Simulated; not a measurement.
# GaPO4: the cost of one run

Method: DFT PBE, scalar-relativistic, plane waves, PAW.

1 further run of the same task is left out (set aside as unsound or not needed).

## 1. The system as given

The structure is trigonal, space group P3_121 (No. 152). The conventional cell has a = 5.009 Å, b = 5.009 Å, c = 11.257 Å, α = 90.00°, β = 90.00°, γ = 120.00°. Ga (site symmetry 2) has 4 O at 1.84 to 1.85 Å as nearest neighbours. P (site symmetry 2) has 4 O at 1.55 Å as nearest neighbours. O (site symmetry 1) has 1 P at 1.55 Å and 1 Ga at 1.84 Å as nearest neighbours. O (site symmetry 1) is surrounded by 1 P at 1.55 Å and 1 Ga at 1.85 Å.

As a file:

```xyz
18
Lattice="5.0094 0.0000 0.0000 -2.5047 4.3383 0.0000 0.0000 0.0000 11.2567" Properties=species:S:1:pos:R:3 pbc="T T T"
Ga    2.3082    0.0000    3.7522
Ga   -1.1541    1.9989    7.5045
Ga    1.3506    2.3394    0.0000
P     2.3153    0.0000    9.3806
P    -1.1576    2.0051    1.8761
P     1.3471    2.3332    5.6284
O     1.2602    1.3509    4.4332
O     3.2094    0.4160    8.1855
O     3.0445    2.5714    0.6810
O     0.5398    1.7668    6.8235
O    -1.2445    2.9874    3.0713
O     0.7047    3.9223   10.5758
O     1.3950    1.1605    9.8347
O     3.3069    0.6279    2.3302
O     2.8122    2.5499    6.0824
O     0.3075    1.7884    1.4221
O    -1.1097    3.1778    8.9266
O     0.8021    3.7104    5.1743
```

It is the result of an earlier relaxation at this level (volume 13.59 Å³/atom; gap on the mesh: 4.42 eV).

## 2. Band edges anywhere in the zone

input.yaml reads:

```yaml
crystal:
  lattice:
    - [5.0094208309, 0.0, 0.0]
    - [-2.5047104154, 4.3382856978, 0.0]
    - [0.0, 0.0, 11.2567461387]
  atoms:
    - { symbol: Ga, position: [0.4607654871, 0.0, 0.3333333333] }
    - { symbol: Ga, position: [0.0, 0.4607654871, 0.6666666667] }
    - { symbol: Ga, position: [0.5392345129, 0.5392345129, 0.0] }
    - { symbol: P, position: [0.4621803334, 0.0, 0.8333333333] }
    - { symbol: P, position: [0.0, 0.4621803334, 0.1666666667] }
    - { symbol: P, position: [0.5378196666, 0.5378196666, 0.5] }
    - { symbol: O, position: [0.4072677987, 0.3113886068, 0.3938292744] }
    - { symbol: O, position: [0.6886113932, 0.0958791919, 0.7271626077] }
    - { symbol: O, position: [0.9041208081, 0.5927322013, 0.060495941] }
    - { symbol: O, position: [0.3113886068, 0.4072677987, 0.6061707256] }
    - { symbol: O, position: [0.0958791919, 0.6886113932, 0.2728373923] }
    - { symbol: O, position: [0.5927322013, 0.9041208081, 0.939504059] }
    - { symbol: O, position: [0.4122379348, 0.2675058878, 0.8736696073] }
    - { symbol: O, position: [0.7324941122, 0.1447320469, 0.2070029407] }
    - { symbol: O, position: [0.8552679531, 0.5877620652, 0.540336274] }
    - { symbol: O, position: [0.2675058878, 0.4122379348, 0.1263303927] }
    - { symbol: O, position: [0.1447320469, 0.7324941122, 0.7929970593] }
    - { symbol: O, position: [0.5877620652, 0.8552679531, 0.459663726] }
basis:
  ecutwfc: 420
kpoints:
  mp_grid: { grid: [6, 6, 2] }
  band_path: { path: [VBM, CBM], npoints: 2 }
hamiltonian:
  xc: pbe
scf:
  occupations: { method: gaussian, width: 0.02 }
output:
  forces: false
  stress: false
  eigenvalues: true
checkpoint:
  read: start.run
  write: ck
  compress: false
  write_wavefunctions: false
  write_every: 100000
```

Started as:

```sh
$ dft run input.yaml --threads 4 --pin off --max-ram 10240MiB --backend cpu --events-out ev --progress --plain --runs-dir out
```

Q: Estimate wall time and peak memory on 4 threads of Arm Neoverse V2, shared host.

About 56 s, with a peak of 0.98 GiB.
